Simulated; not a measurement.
# CH6BNSi: atomisation energy from a Python script

How much energy holds CH6BNSi together? A script is to give an atomisation energy; the system is CH6BNSi. SMILES: N=CB[SiH3].

Computed with the Python package of the program. Level of theory: r2SCAN0/6-31G*.

## (1) Starting point

Bond lengths: N1–C2 1.253 Å, C2–B3 1.531 Å, B3–Si4 1.940 Å, N1–H5 1.094 Å, C2–H6 1.078 Å, B3–H7 1.230 Å, Si4–H8 1.483 Å, Si4–H9 1.421 Å, Si4–H10 1.521 Å. Angles: N1–C2–B3 117.7°, N1–C2–H6 122.3°, B3–C2–H6 120.1°, C2–N1–H5 118.6°, C2–B3–Si4 123.5°, C2–B3–H7 121.9°, Si4–B3–H7 114.6°, B3–Si4–H8 107.0°, B3–Si4–H9 115.0°, B3–Si4–H10 108.6°, H8–Si4–H9 110.7°, H8–Si4–H10 106.4°, H9–Si4–H10 108.8°.

No structure file is read: the coordinates are typed or built in the script.

## (2) The script

File run_tae.py:

```python
# -*- coding: utf-8 -*-
"""Atomisation energy of CH6BNSi at the given geometry."""

from collections import Counter

import dft as az


def total_energy(molecule, charge=0, unpaired=0):
    calc = (
        molecule.calculation()
        .basis(gaussian="6-31G*")
        .functional("R2SCAN0")
    )
    if charge:
        calc = calc.charge(charge)
    if unpaired:
        calc = calc.spin("collinear", total=unpaired)
    return calc.run(threads=1).report["free_energy_ev"]

geometry_ang = [
    ("N", [-0.5344, 1.2734, -1.9974]),
    ("C", [-0.6726, 0.6099, -0.9435]),
    ("B", [0.5964, 0.1378, -0.2297]),
    ("Si", [0.5804, -0.9215, 1.3957]),
    ("H", [-1.4309, 1.6304, -2.5136]),
    ("H", [-1.6421, 0.3605, -0.5429]),
    ("H", [1.7187, 0.4256, -0.6414]),
    ("H", [-0.1764, -2.1622, 1.0984]),
    ("H", [1.8629, -1.2303, 1.9242]),
    ("H", [-0.2188, -0.1749, 2.4531]),
]
geometry = az.Crystal.molecule()
for symbol, xyz in geometry_ang:
    geometry = geometry.atom(symbol, xyz)

# unpaired electrons of the ground-state atoms
unpaired = {"N": 3, "C": 2, "B": 1, "Si": 2, "H": 1}
counts = Counter(site.symbol for site in geometry.cartesian_sites)
atom_energy = {s: total_energy(az.Crystal.molecule().atom(s, (0, 0, 0)), 0, unpaired[s]) for s in counts}
whole = total_energy(geometry, 0, 0)
for s, e in atom_energy.items():
    print(f"{s:2s} x{counts[s]}  {e:14.5f} eV")
print(f"CH6BNSi: {whole:.5f} eV")
split = sum(counts[s] * e for s, e in atom_energy.items()) - whole
print(f"atomisation energy (no zero-point term): {23.060548 * split:.1f} kcal/mol, {split / sum(counts.values()):.3f} eV an atom")
```

## (3) The input behind the calls

The engine receives this input (first run):

```yaml
crystal:
  periodic: [false, false, false]
  atoms:
    - { symbol: "N", position_ang: [0.0, 0.0, 0.0] }
basis:
  gaussian:
    orbitals: "6-31G*"
hamiltonian:
  xc: r2scan0
magnetization:
  spin_polarized: true
  initial_magnetization: 3.0
```

## (4) Launch

Started as:

```console
python run_tae.py
```

Output:

```text
N  x1     -1484.73425 eV
C  x1     -1029.18038 eV
B  x1      -670.20349 eV
Si x1     -7872.81705 eV
H  x6       -13.55743 eV
CH6BNSi: -11172.49101 eV
atomisation energy (no zero-point term): 788.9 kcal/mol, 3.421 eV an atom
```

Wall time 7.1 s (1 thread of Arm Neoverse V2, shared host); peak memory 0.2 GiB.

## (5) Inputs of later runs

The engine's inputs for some of the other runs:

Run 2, against run 1:

```diff
@@ -4 +4 @@
-    - { symbol: "N", position_ang: [0.0, 0.0, 0.0] }
+    - { symbol: C, position_ang: [0.0, 0.0, 0.0] }
@@ -12 +12 @@
-  initial_magnetization: 3.0
+  initial_magnetization: 2.0
```

Run 4, against run 1:

```diff
@@ -4 +4 @@
-    - { symbol: "N", position_ang: [0.0, 0.0, 0.0] }
+    - { symbol: Si, position_ang: [0.0, 0.0, 0.0] }
@@ -12 +12 @@
-  initial_magnetization: 3.0
+  initial_magnetization: 2.0
```

Run 6, against run 1:

```diff
@@ -4 +4,10 @@
-    - { symbol: "N", position_ang: [0.0, 0.0, 0.0] }
+    - { symbol: "N", position_ang: [-0.5344, 1.2734, -1.9974] }
+    - { symbol: C, position_ang: [-0.6726, 0.6099, -0.9435] }
+    - { symbol: B, position_ang: [0.5964, 0.1378, -0.2297] }
+    - { symbol: Si, position_ang: [0.5804, -0.9215, 1.3957] }
+    - { symbol: H, position_ang: [-1.4309, 1.6304, -2.5136] }
+    - { symbol: H, position_ang: [-1.6421, 0.3605, -0.5429] }
+    - { symbol: H, position_ang: [1.7187, 0.4256, -0.6414] }
+    - { symbol: H, position_ang: [-0.1764, -2.1622, 1.0984] }
+    - { symbol: H, position_ang: [1.8629, -1.2303, 1.9242] }
+    - { symbol: H, position_ang: [-0.2188, -0.1749, 2.4531] }
@@ -10,3 +18,0 @@
-magnetization:
-  spin_polarized: true
-  initial_magnetization: 3.0
```

## (6) The runs side by side

From the records of these 6 runs:

```csv
run,system,unpaired or total moment,energy (eV),<S²>,SCF cycles,CPU time (s)
1,N,3,-1484.7342,3.75,11,0.4
2,C,2,-1029.1804,2.00,11,0.4
3,B,1,-670.2035,0.75,15,0.44
4,Si,2,-7872.8170,2.00,12,0.65
5,H,1,-13.5574,0.75,8,0.27
6,CH6BNSi,not set,-11172.4910,0.00,17,4.3
```

Totals carry meaning only in balanced differences at one level of theory.

## (7) Outcome

| quantity | value |
| --- | --- |
| atomisation energy, no zero point | 788.9 kcal/mol |
| runs compared | 6 |

Zero-point motion and spin-orbit terms of the atoms are left out, and both would lower it. 788.9 kcal/mol from the electronic energies, without the zero-point term. The geometry is a force-field or estimated start, not a minimum of this method, and the basis set is short of its limit. All parts are taken at fixed geometry, without zero-point energy.
